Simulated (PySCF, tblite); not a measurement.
**C2H3F2NSe, a complex of two parts: infrared bands, interaction energy, NMR shifts, spin-spin couplings and electronic excitations**

Wanted: the infrared bands, interaction energy, NMR shifts, spin-spin couplings and electronic excitations for `F[Se]F` with `CC#N`.

Programs: tblite 0.8.0 and PySCF 2.14.0. All values are calculated, for the isolated system unless a continuum is named. Atoms count from 0, parts from 1.

### Step 1. The system as given

9 atoms, charge 0, multiplicity 1; geometry: rigid parts in contact. Parts: 1 = atoms 0–2, `F[Se]F`, charge 0; 2 = atoms 3–8, `CC#N`, charge 0.

### Step 2. Docking the parts with GFN2-xTB

The job: settings as JSON, then the geometry in Å.

```
{"job": {"kind": "dock", "xc": "GFN2-xTB", "basis": "xTB"}, "charge": 0, "multiplicity": 1, "parts": [{"atoms": "0-2", "charge": 0, "multiplicity": 1}, {"atoms": "3-8", "charge": 0, "multiplicity": 1}]}
F      0.716613     1.037020    -0.559734
Se     0.063555     0.073682     0.804201
F     -0.780168    -1.110702    -0.244467
C      0.753922    -2.823527    -2.170431
C      1.208669    -2.976779    -0.816287
N      1.570390    -3.098589     0.260655
H     -0.326277    -2.683130    -2.178110
H      1.235006    -1.955765    -2.620015
H      1.007316    -3.715114    -2.742682
```

Method: GFN2-xTB search for minima from random contacts, gas phase.

The run is started by

```bash
$ OMP_NUM_THREADS=1 python cluster_run.py task.json out
```

The driver reads the jobs from task.json and runs them one after another.

Standard output:

```text
step      E/eV     max force
  0    -580.49637    0.204
  1    -580.49684    0.485
  2    -580.49918    0.161
  3    -580.50134    0.159
  4    -580.50421    0.274
  5    -580.50966    0.371
  6    -580.51571    0.305
  7    -580.52072    0.184
  8    -580.52363    0.143
  9    -580.52632    0.215
 10    -580.53097    0.266
 11    -580.53468    0.205
 12    -580.53673    0.170
 13    -580.53844    0.155
 14    -580.54021    0.206
 15    -580.54208    0.187
 16    -580.54355    0.133
 17    -580.54414    0.051
 18    -580.54429    0.037
 19    -580.54440    0.043
 20    -580.54470    0.047
 21    -580.54497    0.057
 22    -580.54528    0.067
 23    -580.54560    0.072
 24    -580.54602    0.072
 25    -580.54649    0.059
 26    -580.54694    0.064
 27    -580.54735    0.084
 28    -580.54790    0.104
 29    -580.54895    0.143
 30    -580.55092    0.229
 31    -580.55308    0.329
 32    -580.55522    0.264
 33    -580.55718    0.092
 34    -580.55760    0.055
 35    -580.55802    0.049
 36    -580.55838    0.059
 37    -580.55870    0.054
 38    -580.55922    0.085
 39    -580.56036    0.087
 40    -580.56234    0.157
 41    -580.56580    0.252
 42    -580.57081    0.361
 43    -580.57807    0.383
 44    -580.58559    0.478
 45    -580.59834    0.356
 46    -580.60532    0.619
 47    -580.61323    0.756
 48    -580.62206    0.323
 49    -580.64094    0.538
 50    -580.66539    0.560
 51    -580.69249    0.431
 52    -580.71445    0.830
 53    -580.70674    1.654
 54    -580.76535    1.078
 55    -580.78357    0.627
 56    -580.80391    0.373
 57    -580.81496    1.067
 58    -580.82921    0.244
 59    -580.83278    0.211
 60    -580.83615    0.159
 61    -580.83877    0.201
 62    -580.84216    0.171
 63    -580.84606    0.175
 64    -580.85287    0.214
 65    -580.86202    0.209
 66    -580.87511    0.305
 67    -580.89017    0.265
 68    -580.90303    0.237
 69    -580.90458    0.905
 70    -580.91280    0.240
 71    -580.91625    0.267
 72    -580.92091    0.278
 73    -580.92503    0.344
 74    -580.92781    0.517
 75    -580.93156    0.153
 76    -580.93559    0.226
 77    -580.93976    0.234
 78    -580.94292    0.119
 79    -580.94392    0.164
 80    -580.94442    0.082
 81    -580.94480    0.103
 82    -580.94520    0.089
 83    -580.94564    0.078
 84    -580.94604    0.066
 85    -580.94699    0.101
 86    -580.94893    0.132
 87    -580.95193    0.215
 88    -580.95382    0.389
 89    -580.95345    0.251
 90    -580.95628    0.164
 91    -580.95678    0.107
 92    -580.95714    0.106
 93    -580.95768    0.089
 94    -580.95843    0.097
 95    -580.96059    0.169
 96    -580.96108    0.283
 97    -580.96194    0.138
 98    -580.96221    0.113
 99    -580.96239    0.088
100    -580.96257    0.033
101    -580.96278    0.081
102    -580.96306    0.130
103    -580.96366    0.140
104    -580.96482    0.090
105    -580.96649    0.352
106    -580.96992    0.401
107    -580.97306    0.343
108    -580.97511    0.119
109    -580.97667    0.083
110    -580.97814    0.153
111    -580.97931    0.221
112    -580.98016    0.191
113    -580.98068    0.182
114    -580.98124    0.191
115    -580.98165    0.132
116    -580.98186    0.100
117    -580.98199    0.075
118    -580.98206    0.032
119    -580.98211    0.023
120    -580.98214    0.018
121    -580.98216    0.013

distinct minima (kcal/mol above the lowest): 0.00
binding energy -14.259 kcal/mol
```

The steps of the relaxation:

```csv
step,energy from step 0 (eV),largest force (eV/Å)
0,0.0000,0.2040
5,-0.0133,0.3713
10,-0.0346,0.2658
15,-0.0457,0.1870
20,-0.0483,0.0472
25,-0.0501,0.0594
30,-0.0546,0.2291
35,-0.0617,0.0492
40,-0.0660,0.1576
45,-0.1020,0.3555
50,-0.1690,0.5600
55,-0.2872,0.6275
60,-0.3398,0.1581
65,-0.3657,0.2085
70,-0.4164,0.2401
75,-0.4352,0.1534
80,-0.4481,0.0819
85,-0.4506,0.1009
90,-0.4599,0.1645
95,-0.4642,0.1683
100,-0.4662,0.0326
105,-0.4701,0.3511
110,-0.4818,0.1522
115,-0.4853,0.1316
120,-0.4858,0.0172
121,-0.4858,0.0128
```

Close pairs (by a distance rule), those that changed most:

```csv
bond,before (Å),after (Å),change (Å)
F0–Se1,1.793,1.827,+0.034
Se1–F2,1.793,1.810,+0.018
C3–C4,1.437,1.425,-0.011
C4–N5,1.143,1.145,+0.003
C3–H6,1.089,1.090,+0.001
C3–H8,1.089,1.090,+0.000
C3–H7,1.089,1.090,+0.000
```

Contacts between the parts in the structure taken on (a selection, picked against the atoms' radii; other short pairs can be missing):

```csv
atoms,distance (Å),kind (by distance and angle),angle (°)
Se1···N5,2.30,chalcogen bond,170
```

### Step 3. Infrared spectrum: GFN2-xTB

The job: settings as JSON, then the geometry in Å.

```
{"job": {"kind": "ir", "xc": "GFN2-xTB", "basis": "xTB"}, "charge": 0, "multiplicity": 1, "parts": [{"atoms": "0-2", "charge": 0, "multiplicity": 1}, {"atoms": "3-8", "charge": 0, "multiplicity": 1}]}
F     -0.107495     1.315522     1.726956
Se     0.759697     0.111652     0.660390
F     -0.826027    -0.524783     0.061908
C      0.813250    -3.377046    -2.429733
C      1.177144    -2.345365    -1.516105
N      1.486057    -1.518905    -0.786083
H     -0.273945    -3.413701    -2.500838
H      1.233842    -3.164198    -3.412240
H      1.186502    -4.336080    -2.071126
```

With the program's defaults for keys left out, this is: GFN2-xTB harmonic vibrations, gas phase.

Standard output:

```text
mode    cm-1     km/mol
  1      38.1      3.59
  2      47.9      5.40
  3      49.1      2.03
  4     128.0      8.28
  5     159.0     18.24
  6     182.0     51.14
  7     228.9      5.02
  8     374.7      4.75
  9     386.2      7.27
 10     466.2    187.85
 11     501.2    127.47
 12     985.0     20.19
 13     991.7     20.07
 14    1012.3      6.55
 15    1357.9     40.17
 16    1398.9     19.11
 17    1399.2     17.46
 18    2392.9    291.12
 19    3014.7      0.72
 20    3016.4      0.11
 21    3017.3      0.20
```

Hardware: 1 thread of Arm Neoverse V1, shared host.

The strongest bands and the atoms that carry them:

```csv
cm⁻¹,km/mol,atoms
182,51.1,"N5 35 %, Se1 23 %, C4 20 %, C3 14 %"
466,187.8,"F0 51 %, F2 32 %, Se1 18 %"
501,127.5,"F2 49 %, F0 32 %, Se1 19 %"
985,20.2,"H6 43 %, C3 20 %, C4 13 %, H7 12 %"
1358,40.2,"H6 27 %, C3 25 %, H7 24 %, H8 24 %"
2393,291.1,"C4 61 %, N5 38 %"
```

Strongest bands of the parts alone (cm⁻¹, km/mol): part 1: 204 (10), 486 (144), 525 (82); part 2: 998 (18), 1368 (23), 2423 (197). Tight-binding stretches of bonds to Ge, As and heavier atoms can be hundreds of cm⁻¹ off.

On forming the cluster at 298.15 K and 1 atm (harmonic, kcal/mol): zero-point energy +0.66, all enthalpy terms beyond the electronic energy +1.08, −TΔS +9.04.

### Step 4. Interaction energy: PBE0-D3(BJ)/def2-SVPD

The job: settings as JSON, then the geometry in Å.

```
{"job": {"kind": "inter", "xc": "PBE0", "basis": "def2-SVPD", "disp": "d3bj", "pairs": false}, "charge": 0, "multiplicity": 1, "parts": [{"atoms": "0-2", "charge": 0, "multiplicity": 1}, {"atoms": "3-8", "charge": 0, "multiplicity": 1}]}
F     -0.107495     1.315522     1.726956
Se     0.759697     0.111652     0.660390
F     -0.826027    -0.524783     0.061908
C      0.813250    -3.377046    -2.429733
C      1.177144    -2.345365    -1.516105
N      1.486057    -1.518905    -0.786083
H     -0.273945    -3.413701    -2.500838
H      1.233842    -3.164198    -3.412240
H      1.186502    -4.336080    -2.071126
```

With the program's defaults for keys left out, this is: PBE0-D3(BJ)/def2-SVPD interaction energy, counterpoise and uncorrected, gas phase.

Standard output:

```text
part 1, own basis, geometry of the cluster
coarse grid: 17936 points
cycle   1  E = -2600.1880894953  dE = -7.506e-01  |g| = 6.894e-01  |ddm| = 1.928e+00
cycle   2  E = -2599.8463288395  dE =  3.418e-01  |g| = 1.539e+00  |ddm| = 1.525e+00
cycle   3  E = -2600.2817708322  dE = -4.354e-01  |g| = 6.282e-02  |ddm| = 1.005e+00
cycle   4  E = -2600.2821714971  dE = -4.007e-04  |g| = 3.666e-02  |ddm| = 8.562e-02
cycle   5  E = -2600.2823205356  dE = -1.490e-04  |g| = 1.716e-02  |ddm| = 2.907e-02
cycle   6  E = -2600.2823732967  dE = -5.276e-05  |g| = 1.829e-03  |ddm| = 1.181e-02
cycle   7  E = -2600.2823738959  dE = -5.992e-07  |g| = 2.524e-04  |ddm| = 1.299e-03
final grid: 36288 points
cycle   8  E = -2600.2823280193  dE = -7.122e-08  |g| = 2.308e-04  |ddm| = 5.920e-04
cycle   9  E = -2600.2823280083  dE =  1.104e-08  |g| = 3.346e-04  |ddm| = 3.358e-04
cycle  10  E = -2600.2823280270  dE = -1.878e-08  |g| = 7.344e-05  |ddm| = 2.396e-04
cycle  11  E = -2600.2823280279  dE = -8.886e-10  |g| = 7.251e-06  |ddm| = 5.221e-05
converged SCF energy = -2600.2823280279

part 2, own basis, geometry of the cluster
coarse grid: 5096 points
cycle   1  E = -132.4418925786  dE =  2.692e-01  |g| = 3.835e-01  |ddm| = 3.064e+00
cycle   2  E = -132.3169704597  dE =  1.249e-01  |g| = 8.465e-01  |ddm| = 1.342e+00
cycle   3  E = -132.4798302583  dE = -1.629e-01  |g| = 6.688e-02  |ddm| = 8.936e-01
cycle   4  E = -132.4808940855  dE = -1.064e-03  |g| = 2.192e-02  |ddm| = 1.071e-01
cycle   5  E = -132.4810092456  dE = -1.152e-04  |g| = 3.065e-03  |ddm| = 2.884e-02
cycle   6  E = -132.4810115144  dE = -2.269e-06  |g| = 6.866e-04  |ddm| = 4.668e-03
final grid: 49528 points
cycle   7  E = -132.4970245488  dE = -9.483e-06  |g| = 4.389e-03  |ddm| = 2.845e-02
cycle   8  E = -132.4970249818  dE = -4.330e-07  |g| = 4.260e-03  |ddm| = 1.201e-02
cycle   9  E = -132.4970294775  dE = -4.496e-06  |g| = 1.765e-04  |ddm| = 5.434e-03
cycle  10  E = -132.4970294852  dE = -7.735e-09  |g| = 6.189e-05  |ddm| = 3.199e-04
cycle  11  E = -132.4970294853  dE = -1.019e-10  |g| = 6.024e-05  |ddm| = 1.141e-04
cycle  12  E = -132.4970294861  dE = -7.903e-10  |g| = 5.052e-06  |ddm| = 5.457e-05
converged SCF energy = -132.4970294861

part 1, own basis, relaxed alone
coarse grid: 17936 points
cycle   1  E = -2600.2005750749  dE = -7.189e-01  |g| = 6.668e-01  |ddm| = 1.963e+00
cycle   2  E = -2599.9312818802  dE =  2.693e-01  |g| = 1.404e+00  |ddm| = 1.415e+00
cycle   3  E = -2600.2853687234  dE = -3.541e-01  |g| = 6.133e-02  |ddm| = 9.207e-01
cycle   4  E = -2600.2858661537  dE = -4.974e-04  |g| = 2.636e-02  |ddm| = 7.973e-02
cycle   5  E = -2600.2859581415  dE = -9.199e-05  |g| = 2.438e-03  |ddm| = 1.678e-02
cycle   6  E = -2600.2859590042  dE = -8.627e-07  |g| = 3.367e-04  |ddm| = 1.654e-03
final grid: 36288 points
cycle   7  E = -2600.2859225459  dE = -4.555e-08  |g| = 5.237e-04  |ddm| = 7.929e-04
cycle   8  E = -2600.2859224222  dE =  1.237e-07  |g| = 9.823e-04  |ddm| = 9.308e-04
cycle   9  E = -2600.2859225930  dE = -1.708e-07  |g| = 6.268e-05  |ddm| = 6.352e-04
cycle  10  E = -2600.2859225935  dE = -5.307e-10  |g| = 1.910e-05  |ddm| = 5.017e-05
converged SCF energy = -2600.2859225935

part 2, own basis, relaxed alone
coarse grid: 5096 points
cycle   1  E = -132.4421856979  dE =  2.612e-01  |g| = 3.851e-01  |ddm| = 3.052e+00
cycle   2  E = -132.3170574020  dE =  1.251e-01  |g| = 8.481e-01  |ddm| = 1.343e+00
cycle   3  E = -132.4802840237  dE = -1.632e-01  |g| = 6.528e-02  |ddm| = 8.968e-01
cycle   4  E = -132.4812955518  dE = -1.012e-03  |g| = 2.177e-02  |ddm| = 1.052e-01
cycle   5  E = -132.4814093573  dE = -1.138e-04  |g| = 3.116e-03  |ddm| = 2.851e-02
cycle   6  E = -132.4814116977  dE = -2.340e-06  |g| = 6.802e-04  |ddm| = 4.662e-03
final grid: 49528 points
cycle   7  E = -132.4973005451  dE = -9.814e-06  |g| = 4.413e-03  |ddm| = 2.511e-02
cycle   8  E = -132.4973009655  dE = -4.204e-07  |g| = 4.280e-03  |ddm| = 1.195e-02
cycle   9  E = -132.4973055220  dE = -4.556e-06  |g| = 2.998e-04  |ddm| = 5.400e-03
cycle  10  E = -132.4973055381  dE = -1.614e-08  |g| = 1.705e-04  |ddm| = 4.563e-04
cycle  11  E = -132.4973055439  dE = -5.804e-09  |g| = 4.060e-05  |ddm| = 1.816e-04
cycle  12  E = -132.4973055443  dE = -3.985e-10  |g| = 3.862e-06  |ddm| = 4.874e-05
converged SCF energy = -132.4973055443

cluster
final grid: 85808 points
cycle   1  E = -2732.7921616853  dE = -3.957e-02  |g| = 1.145e-01  |ddm| = 1.740e+00
cycle   2  E = -2732.7870196573  dE =  5.142e-03  |g| = 2.042e-01  |ddm| = 3.434e-01
cycle   3  E = -2732.7956829791  dE = -8.663e-03  |g| = 3.529e-02  |ddm| = 2.013e-01
cycle   4  E = -2732.7959365215  dE = -2.535e-04  |g| = 1.537e-02  |ddm| = 4.596e-02
cycle   5  E = -2732.7959805856  dE = -4.406e-05  |g| = 6.151e-03  |ddm| = 1.490e-02
cycle   6  E = -2732.7959886275  dE = -8.042e-06  |g| = 1.422e-03  |ddm| = 7.435e-03
cycle   7  E = -2732.7959889604  dE = -3.328e-07  |g| = 4.683e-04  |ddm| = 2.066e-03
cycle   8  E = -2732.7959889962  dE = -3.581e-08  |g| = 1.973e-04  |ddm| = 5.033e-04
cycle   9  E = -2732.7959890033  dE = -7.170e-09  |g| = 2.699e-05  |ddm| = 1.871e-04
cycle  10  E = -2732.7959890035  dE = -1.664e-10  |g| = 6.082e-06  |ddm| = 5.717e-05
converged SCF energy = -2732.7959890035

part 1 in the basis of the cluster
final grid: 85808 points
cycle   1  E = -2600.2834909269  dE = -1.165e-03  |g| = 2.073e-03  |ddm| = 9.644e-01
cycle   2  E = -2600.2834918689  dE = -9.420e-07  |g| = 1.293e-03  |ddm| = 2.863e-02
cycle   3  E = -2600.2834920012  dE = -1.323e-07  |g| = 1.112e-03  |ddm| = 2.455e-03
cycle   4  E = -2600.2834922130  dE = -2.118e-07  |g| = 1.824e-04  |ddm| = 8.209e-04
cycle   5  E = -2600.2834922191  dE = -6.083e-09  |g| = 5.395e-05  |ddm| = 2.307e-04
cycle   6  E = -2600.2834922194  dE = -3.106e-10  |g| = 2.100e-05  |ddm| = 4.821e-05
converged SCF energy = -2600.2834922194

part 2 in the basis of the cluster
final grid: 85808 points
cycle   1  E = -132.4986301014  dE = -1.602e-03  |g| = 3.404e-03  |ddm| = 1.141e+00
cycle   2  E = -132.4986367892  dE = -6.688e-06  |g| = 1.271e-03  |ddm| = 5.077e-02
cycle   3  E = -132.4986365087  dE =  2.804e-07  |g| = 1.798e-03  |ddm| = 3.533e-03
cycle   4  E = -132.4986371828  dE = -6.741e-07  |g| = 4.180e-04  |ddm| = 1.751e-03
cycle   5  E = -132.4986372243  dE = -4.148e-08  |g| = 2.032e-05  |ddm| = 5.562e-04
cycle   6  E = -132.4986372244  dE = -1.125e-10  |g| = 6.414e-06  |ddm| = 4.338e-05
converged SCF energy = -132.4986372244

Interaction energy (kcal/mol)
  counterpoise       -9.954
  uncorrected       -11.695
  dispersion part    -1.257
  deformation         2.426
  binding            -7.528

Decomposition of the uncorrected value (kcal/mol)
  electrostatic     -33.288
  Pauli              50.085
  orbital           -27.235
  dispersion         -1.257

Charge of each part in the cluster: -0.102 0.102
```

It took 29 s on 1 thread of Arm Neoverse V1, shared host; peak memory 0.57 GiB.

Contacts at this geometry (a selection, picked against the atoms' radii; other short pairs can be missing):

```csv
atoms,distance (Å),kind (by distance and angle),angle (°)
Se1···N5,2.30,chalcogen bond,170
```

The decomposition goes in steps from the parts' own densities: electrostatics between them unchanged, then the rise on making their orbitals orthogonal (called Pauli here; it holds the exchange-correlation between the parts too, so it can be small or negative at long range), then orbital relaxation, then the dispersion term. Charges of the parts share the cluster's density out in proportion to the parts' own densities.

The SCF energies in the log hold no dispersion term; the tabulated energies do.

The parts:

```csv
part,SMILES,deformation (kcal/mol),HOMO alone (eV),charge in the cluster (e)
1,F[Se]F,2.25,-7.60,-0.102
2,CC#N,0.17,-9.55,0.102
```

0.28 electrons are displaced on forming the cluster; the change lies nearest to Se1 26 %; F0 20 %; N5 19 %; C4 14 %.

(Part 1 of 4 ends here.)
